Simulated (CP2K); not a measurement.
# PM6 run of C3H10PSi+ (SMILES C/C=C/[SiH2][PH3+]), part 2 of 2

CP2K 2026.2. The steps go on from the part before.

## Step 3: The distorted shape at the same level

Contents of calc.inp:

```
&GLOBAL
   PROJECT_NAME calc
   RUN_TYPE ENERGY_FORCE
   PRINT_LEVEL MEDIUM
&END GLOBAL
&FORCE_EVAL
   METHOD QUICKSTEP
   &DFT
      CHARGE 1
      &QS
         METHOD PM6
         EPS_DEFAULT 1.0E-10
         &SE
            &COULOMB
               CUTOFF [angstrom] 50
               RC_RANGE [angstrom] 0
            &END COULOMB
            &EXCHANGE
               CUTOFF [angstrom] 50
               RC_RANGE [angstrom] 0
            &END EXCHANGE
         &END SE
      &END QS
      # cluster boundary conditions
      &POISSON
         PERIODIC NONE
         POISSON_SOLVER ANALYTIC
      &END POISSON
      &SCF
         SCF_GUESS ATOMIC
         EPS_SCF 1.0E-06
         MAX_SCF 30
         &OT
            MINIMIZER DIIS
            PRECONDITIONER FULL_ALL
         &END OT
         &OUTER_SCF
            EPS_SCF 1.0E-06
            MAX_SCF 5
         &END OUTER_SCF
      &END SCF
      &PRINT
         &MOMENTS
            PERIODIC F
            REFERENCE COM
            MAX_MOMENT 1
         &END MOMENTS
         &MO_CUBES
            NLUMO 3
            NHOMO -1
            WRITE_CUBE F
         &END MO_CUBES
         &HIRSHFELD OFF
         &END HIRSHFELD
      &END PRINT
   &END DFT
   &SUBSYS
      # box in angstrom
      &CELL
         ABC 12 14.6 13.6
         PERIODIC NONE
      &END CELL
      &COORD
         C      0.368690    -2.487795     1.816494
         C      0.397990    -1.157585     1.174704
         C      1.153410    -0.824425     0.123384
         Si     1.191460     0.844995    -0.704376
         P     -0.192400     2.140305     0.735784
         H     -0.631460    -2.914345     1.734464
         H      0.583740    -2.395345     2.880614
         H      1.083090    -3.169315     1.363784
         H     -0.266890    -0.414245     1.615764
         H      1.798950    -1.588465    -0.294076
         H      0.004950     1.141650    -2.701780
         H      2.416990     1.638195    -0.598546
         H     -0.272080     3.478345     0.413284
         H     -1.539290     1.880245     0.859074
         H      0.132030     2.270355     2.067764
      &END COORD
      &TOPOLOGY
         &CENTER_COORDINATES
         &END CENTER_COORDINATES
      &END TOPOLOGY
   &END SUBSYS
   &PRINT
      &FORCES ON
      &END FORCES
   &END PRINT
&END FORCE_EVAL
```

Run with:

```
$ OMP_NUM_THREADS=1 cp2k.psmp calc.inp > calc.out
```

What it wrote:

```text
CP2K| version string:                                       CP2K version 2026.2
 CP2K| Input file name                                                  calc.inp

 GLOBAL| Basis set file name                                           BASIS_SET
 GLOBAL| Potential file name                                           POTENTIAL
 GLOBAL| Coordinate file name                                      __STD_INPUT__
 GLOBAL| Method name                                                        CP2K
 GLOBAL| Project name                                                       calc
 GLOBAL| Run type                                                   ENERGY_FORCE
 GLOBAL| FFT library                                                       FFTW3
 GLOBAL| Diagonalization library                                       ScaLAPACK
 GLOBAL| Global print level                                               MEDIUM
 GLOBAL| Total number of message passing processes                             1
 GLOBAL| Number of threads for this process                                    1
 GLOBAL| CPU model name                                                  UNKNOWN

 CELL| Volume [angstrom^3]:                                          2382.720000
 CELL| Vector a [angstrom]:      12.000     0.000     0.000   |a| =    12.000000
 CELL| Vector b [angstrom]:       0.000    14.600     0.000   |b| =    14.600000
 CELL| Vector c [angstrom]:       0.000     0.000    13.600   |c| =    13.600000
 CELL| Angle (b,c), alpha [degree]:                                    90.000000
 CELL| Angle (a,c), beta  [degree]:                                    90.000000
 CELL| Angle (a,b), gamma [degree]:                                    90.000000
 CELL| Numerically orthorhombic:                                             YES
 CELL| Periodicity                                                          NONE

 GENERATE|  Preliminary Number of Bonds generated:                             0
 GENERATE|  Achieved consistency in connectivity generation.

                                   2008 - 2015

 SEMIEMPIRICAL|                             Coulomb Integral cutoff/taper values
 SEMIEMPIRICAL| Cutoff [a.u.]                                             94.486
 SEMIEMPIRICAL| Taper  [a.u.]                                             94.486
 SEMIEMPIRICAL| Range  [a.u.]                                              0.000

 SEMIEMPIRICAL|                            Exchange Integral cutoff/taper values
 SEMIEMPIRICAL| Cutoff [a.u.]                                             94.486
 SEMIEMPIRICAL| Taper  [a.u.]                                             94.486
 SEMIEMPIRICAL| Range  [a.u.]                                              0.000

 ATOMIC KIND INFORMATION

  1. Atomic kind: C                                     Number of atoms:       3

     Orbital Basis Set                                             Carbon_STO-6G

       Number of orbital shell sets:                                           2
       Number of orbital shells:                                               2
       Number of primitive Cartesian functions:                               12
       Number of Cartesian basis functions:                                    4
       Number of spherical basis functions:                                    4
       Norm type:                                                              2

     AE Potential information for                                         Carbon
       Gaussian exponent of the core charge distribution:               3.373250
       Electronic configuration (s p d ...):                       2   2   0   0

  2. Atomic kind: Si                                    Number of atoms:       1

     Orbital Basis Set                                            Silicon_STO-6G

       Number of orbital shell sets:                                           3
       Number of orbital shells:                                               3
       Number of primitive Cartesian functions:                               18
       Number of Cartesian basis functions:                                   10
       Number of spherical basis functions:                                    9
       Norm type:                                                              2

     AE Potential information for                                        Silicon
       Gaussian exponent of the core charge distribution:               1.623245
       Electronic configuration (s p d ...):                       2   2   0   0

  3. Atomic kind: P                                     Number of atoms:       1

     Orbital Basis Set                                         Phosphorus_STO-6G

       Number of orbital shell sets:                                           3
       Number of orbital shells:                                               3
       Number of primitive Cartesian functions:                               18
       Number of Cartesian basis functions:                                   10
       Number of spherical basis functions:                                    9
       Norm type:                                                              2

     AE Potential information for                                     Phosphorus
       Gaussian exponent of the core charge distribution:               1.779993
       Electronic configuration (s p d ...):                       2   3   0   0

  4. Atomic kind: H                                     Number of atoms:      10

     Orbital Basis Set                                           Hydrogen_STO-6G

       Number of orbital shell sets:                                           1
       Number of orbital shells:                                               1
       Number of primitive Cartesian functions:                                6
       Number of Cartesian basis functions:                                    1
       Number of spherical basis functions:                                    1
       Norm type:                                                              2

     AE Potential information for                                       Hydrogen
       Gaussian exponent of the core charge distribution:              12.500000
       Electronic configuration (s p d ...):                       1   0   0   0

 MOLECULE KIND INFORMATION

 All atoms are their own molecule, skipping detailed information

 TOTAL NUMBERS AND MAXIMUM NUMBERS

  Total number of            - Atomic kinds:                                   4
                             - Atoms:                                         15
                             - Shell sets:                                    22
                             - Shells:                                        22
                             - Primitive Cartesian functions:                132
                             - Cartesian basis functions:                     42
                             - Spherical basis functions:                     40

  Maximum angular momentum of the orbital basis functions:                     2

 MODULE QUICKSTEP: ATOMIC COORDINATES IN ANGSTROM

   Atom Kind Element         X             Y             Z       Z(eff)     Mass
      1    1 C     6      5.929840      4.657690      8.527077   4.0000  12.0107
      2    1 C     6      5.959140      5.987900      7.885287   4.0000  12.0107
      3    1 C     6      6.714560      6.321060      6.833967   4.0000  12.0107
[... 11 lines of this table left out ...]
     15    4 H     1      5.693180      9.415840      8.778347   1.0000   1.0079

 SCF PARAMETERS         Density guess:                                    ATOMIC
                        --------------------------------------------------------
                        max_scf:                                              30
                        max_scf_history:                                       0
                        max_diis:                                              4
                        --------------------------------------------------------
                        eps_scf:                                        1.00E-06
                        eps_scf_history:                                0.00E+00
                        eps_diis:                                       0.00E+00
                        eps_eigval:                                     1.00E-05
                        --------------------------------------------------------
                        level_shift [a.u.]:                             0.000000
                        --------------------------------------------------------
                        Outer loop SCF in use
                        No variables optimised in outer loop
                        eps_scf                                         1.00E-06
                        max_scf                                                5
                        No outer loop optimization
                        step_size                                       5.00E-01

 PW_GRID| Information for grid number                                          1
 PW_GRID| Cutoff [a.u.]                                                      1.0
 PW_GRID| spherical cutoff:                                                   NO
 PW_GRID|   Bounds   1             -6       5                Points:          12
 PW_GRID|   Bounds   2             -7       7                Points:          15
 PW_GRID|   Bounds   3             -6       5                Points:          12
 PW_GRID| Volume element (a.u.^3)   7.444         Volume (a.u.^3)     16079.3918
 PW_GRID| Grid span                                                    FULLSPACE

 POISSON| Solver                                                        ANALYTIC
 POISSON| Periodicity                                                       NONE

 Extrapolation method: initial_guess

 Number of electrons:                                                         30
 Number of occupied orbitals:                                                 15
 Number of molecular orbitals:                                                15

 Number of orbital functions:                                                 40
 Number of independent orbital functions:                                     40

 SCF WAVEFUNCTION OPTIMIZATION

  ----------------------------------- OT ---------------------------------------
  Minimizer      : DIIS                : direct inversion
                                         in the iterative subspace
                                         using   7 DIIS vectors
                                         safer DIIS on
  Preconditioner : FULL_ALL            : diagonalization, state selective
  Precond_solver : DEFAULT
  stepsize       :    0.15000000                  energy_gap     :    0.08000000
  eps_taylor     :   0.10000E-15                  max_taylor     :             4
  ----------------------------------- OT ---------------------------------------

  Step     Update method      Time    Convergence         Total energy    Change
  ------------------------------------------------------------------------------
     1 OT DIIS     0.15E+00    0.0     0.30339350       -18.8084661972 -1.88E+01
     2 OT DIIS     0.15E+00    0.0     0.28359538       -22.2168640492 -3.41E+00
     3 OT DIIS     0.15E+00    0.0     0.23312693       -24.4045092404 -2.19E+00
[... 26 lines of this table left out ...]
    30 OT DIIS     0.15E+00    0.0     0.00289979       -26.2037625509  1.71E-04

  Leaving inner SCF loop after reaching    30 steps.

  Core-core repulsion energy [eV]:                           2095.04480374066179
  Core Hamiltonian energy [eV]:                             -1097.07767820660820
  Two-electron integral energy [eV]:                        -3422.01553358765159
  Electronic energy [eV]:                                   -2808.08544500043399

  Total energy [eV]:                                         -713.04064125977243

  Atomic reference energy [eV]:                               718.97281784358142
  Heat of formation [kcal/mol]:                               136.79925269677832

  outer SCF iter =    1 RMS gradient =   0.29E-02 energy =        -26.2037625509

  ----------------------------------- OT ---------------------------------------
  Minimizer      : DIIS                : direct inversion
                                         in the iterative subspace
                                         using   7 DIIS vectors
                                         safer DIIS on
  Preconditioner : FULL_ALL            : diagonalization, state selective
  Precond_solver : DEFAULT
  stepsize       :    0.15000000                  energy_gap     :    0.08000000
  eps_taylor     :   0.10000E-15                  max_taylor     :             4
  ----------------------------------- OT ---------------------------------------

  Step     Update method      Time    Convergence         Total energy    Change
  ------------------------------------------------------------------------------
     1 OT DIIS     0.15E+00    0.0     0.00286080       -26.2040695617 -3.07E-04
     2 OT DIIS     0.15E+00    0.0     0.00164094       -26.2046469227 -5.77E-04
     3 OT DIIS     0.15E+00    0.0     0.00036077       -26.2049415471 -2.95E-04
[... 5 lines of this table left out ...]
     9 OT DIIS     0.15E+00    0.0     0.00000038       -26.2049622021 -2.61E-10

  *** SCF run converged in     9 steps ***

  Core-core repulsion energy [eV]:                           2095.04480374066179
  Core Hamiltonian energy [eV]:                             -1097.63471255620652
  Two-electron integral energy [eV]:                        -3420.96675322664078
  Electronic energy [eV]:                                   -2808.11808916952714

  Total energy [eV]:                                         -713.07328542886512

  Atomic reference energy [eV]:                               718.97281784358142
  Heat of formation [kcal/mol]:                               136.04646021433942

  outer SCF iter =    2 RMS gradient =   0.38E-06 energy =        -26.2049622021
  outer SCF loop converged in   2 iterations or   39 steps

 POPULATION ANALYSIS

  # Atom   Element   Kind        Atomic population                    Net charge
       1      C         1                 4.524854                     -0.524854
       2      C         1                 3.847829                      0.152171
       3      C         1                 4.604490                     -0.604490
[... 11 lines of this table left out ...]
      15      H         4                 0.929876                      0.070124
 # Total charge                          30.000000                      1.000000

 SE_DIPOLE| Dipole type                                             non-periodic
 SE_DIPOLE| Moment [a.u.]           0.87878334      -1.84484780       0.22437045
 SE_DIPOLE| Moment [Debye]          2.23364423      -4.68913493       0.57029274
 SE_DIPOLE| Derivative [a.u.]       0.00000000       0.00000000       0.00000000

 *** WARNING in qs_scf_post_se.F:140 :: Printing of MO cube files not ***
 *** implemented for Semi-Empirical method.                           ***

 ENERGY| Total FORCE_EVAL ( QS ) energy [hartree]            -26.204962202153105

 FORCES| Atomic forces [hartree/bohr]
 FORCES|   Atom     x               y               z               |f|
 FORCES|      1 -1.42507976E-03  9.58454950E-03 -2.92648254E-03   1.01221905E-02
 FORCES|      2 -1.40465003E-03  8.40114790E-03 -3.04377789E-03   9.04527012E-03
 FORCES|      3 -3.43925677E-03  1.93972415E-02 -6.51921761E-03   2.07504618E-02
[... 12 lines of this table left out ...]
 FORCES| Sum     5.30825384E-16  5.68989300E-16  5.41233725E-16
 FORCES| Total atomic force                                       9.47870432E-16

 MEMORY| Estimated peak process memory [MiB]                                 140

 -------------------------------------------------------------------------------
 ----                             MULTIGRID INFO                            ----
 -------------------------------------------------------------------------------
 total grid count     :          2970              cutoff [a.u.]            1.00

 -------------------------------------------------------------------------------
 -                                                                             -
 -                                T I M I N G                                  -
 -                                                                             -
 -------------------------------------------------------------------------------
 SUBROUTINE                       CALLS  ASD         SELF TIME        TOTAL TIME
                                MAXIMUM       AVERAGE  MAXIMUM  AVERAGE  MAXIMUM
 CP2K                                 1  1.0    0.003    0.003    0.375    0.375
 qs_forces                            1  2.0    0.000    0.000    0.368    0.368
 qs_energies                          1  3.0    0.000    0.000    0.364    0.364
 scf_env_do_scf                       1  4.0    0.000    0.000    0.360    0.360
 scf_env_do_scf_inner_loop           39  5.0    0.002    0.002    0.347    0.347
 qs_scf_new_mos                      39  6.0    0.000    0.000    0.310    0.310
 qs_scf_loop_do_ot                   39  7.0    0.000    0.000    0.310    0.310
 ot_scf_mini                         39  8.0    0.000    0.000    0.294    0.294
 dbcsr_multiply_generic             878 11.3    0.016    0.016    0.270    0.270
 ot_mini                             39  9.0    0.000    0.000    0.203    0.203
 qs_ot_get_derivative                39 10.0    0.000    0.000    0.156    0.156
 make_m2s                          1756 12.3    0.007    0.007    0.111    0.111
 qs_ot_get_derivative_diag           29 11.0    0.000    0.000    0.089    0.089
 multiply_cannon                    878 12.3    0.045    0.045    0.079    0.079
 qs_ot_get_p                         41  8.9    0.000    0.000    0.068    0.068
 -------------------------------------------------------------------------------

 -------------------------------------------------------------------------------
```

Run time: 0.6 s. Hardware: 1 thread of Arm Neoverse V1, shared host.

## Step 4: What came out

The summary covers parts 1 to 2.

Level: PM6.

```
                                                           quantity           value
                                          first shape: total energy    -26.31000 Eh
             first shape: heat of formation at this unrelaxed shape   70.1 kcal/mol
                              first shape: largest force on an atom      7.362 eV/Å
                                      distorted shape: total energy    -26.20496 Eh
         distorted shape: heat of formation at this unrelaxed shape  136.0 kcal/mol
                          distorted shape: largest force on an atom      7.489 eV/Å
energy change with the Si4–H11 bond stretched from 1.464 to 2.342 Å        2.858 eV
```

What this shows: With the Si4–H11 bond stretched from 1.464 to 2.342 Å the energy rises by 2.86 eV (276 kJ/mol). The first shape isn't relaxed at this level, so the change isn't measured from a minimum. The largest force (first shape) is 7.36 eV/Å: too large for a shape near rest, so the state or the gradient is in doubt.
